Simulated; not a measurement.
This script for energies of removing a hydrogen of C3H6BN, SMILES BNC#CC with the DFT code, driven from Python holds a mistake.

`c3h6bn.xyz`
```text
11

B    -1.01120   -1.01060    2.16080
N    -1.42210   -0.51100    0.74320
C    -0.45890   -0.02920   -0.13450
C     0.50200    0.39120   -0.86940
C     1.46660    0.87220   -1.78710
H    -1.90340   -1.35120    2.87060
H     0.08710   -0.92070    2.52910
H    -2.37140   -0.53290    0.41520
H     1.58600    0.19500   -2.57890
H     2.42810    0.96080   -1.19790
H     1.16250    1.87950   -2.13050
```

`bde_c3h6bn.py`:
```python
"""X-H bond energies of C3H6BN without relaxation."""

import dft as az

params = {
    "basis": "def2-TZVP",
    "xc": "cam_b3lyp",
}


def energy(molecule, charge=0, unpaired=0):
    calc = (
        molecule.calculation()
        .basis(gaussian=params["basis"])
        .functional(params["xc"])
    )
    if charge:
        calc = calc.charge(charge)
    if unpaired:
        calc = calc.spin("collinear", total=unpaired)
    return calc.run(threads=1).report["free_energy_ev"]

def without(molecule, index):
    rest = az.Crystal.molecule()
    for i, site in enumerate(molecule.cartesian_sites):
        if i != index:
            rest = rest.atom(site.symbol, site.position_ang)
    return rest

geometry = az.Crystal.molecule_from_extxyz("c3h6bn.xyz")

whole = energy(geometry, 0)
hydrogen = energy(az.Crystal.molecule().atom("Xx", (0, 0, 0)), 0, 1)
print(f"E(molecule) = {whole:.5f} eV, E(H) = {hydrogen:.5f} eV")
for index in [6, 7, 10]:
    radical = energy(without(geometry, index), 0, 1)
    print(f"H{index}: homolysis {96.485332 * (radical + hydrogen - whole):.1f} kJ/mol")
```

```console
$ python bde_c3h6bn.py
Traceback (most recent call last):
  File "bde_c3h6bn.py", line 33, in <module>
    hydrogen = energy(az.Crystal.molecule().atom("Xx", (0, 0, 0)), 0, 1)
                      ~~~~~~~~~~~~~~~~~~~~~~~~~~^^^^^^^^^^^^^^^^^
  ...
dft.errors.InputError: .atom('Xx', …): `Xx` is not an element symbol (H … Og, case-exact)
$ echo $?
1
```
(Library frames cut from the traceback.)

What is wrong, and how is it mended?

The fault: the element symbol isn't valid. Mended:

```diff
--- before
+++ after
@@ -32,3 +32,3 @@
 whole = energy(geometry, 0)
-hydrogen = energy(az.Crystal.molecule().atom("Xx", (0, 0, 0)), 0, 1)
+hydrogen = energy(az.Crystal.molecule().atom("H", (0, 0, 0)), 0, 1)
 print(f"E(molecule) = {whole:.5f} eV, E(H) = {hydrogen:.5f} eV")
```

With that change:

Output of `python bde_c3h6bn.py`:
```text
E(molecule) = -5371.98045 eV, E(H) = -13.57334 eV
H6: homolysis 473.7 kJ/mol
H7: homolysis 442.0 kJ/mol
H10: homolysis 425.7 kJ/mol
```

Notes:
- Total energies depend on the basis set; only differences at equal settings carry meaning.
- The geometry is a force-field or estimated start, not a minimum of this method, and the basis set is short of its limit. All parts are taken at fixed geometry, without zero-point energy.
- Hardware and time: 61 s on 1 thread of Arm Neoverse V2, with other jobs on the host, peak memory 0.7 GiB.
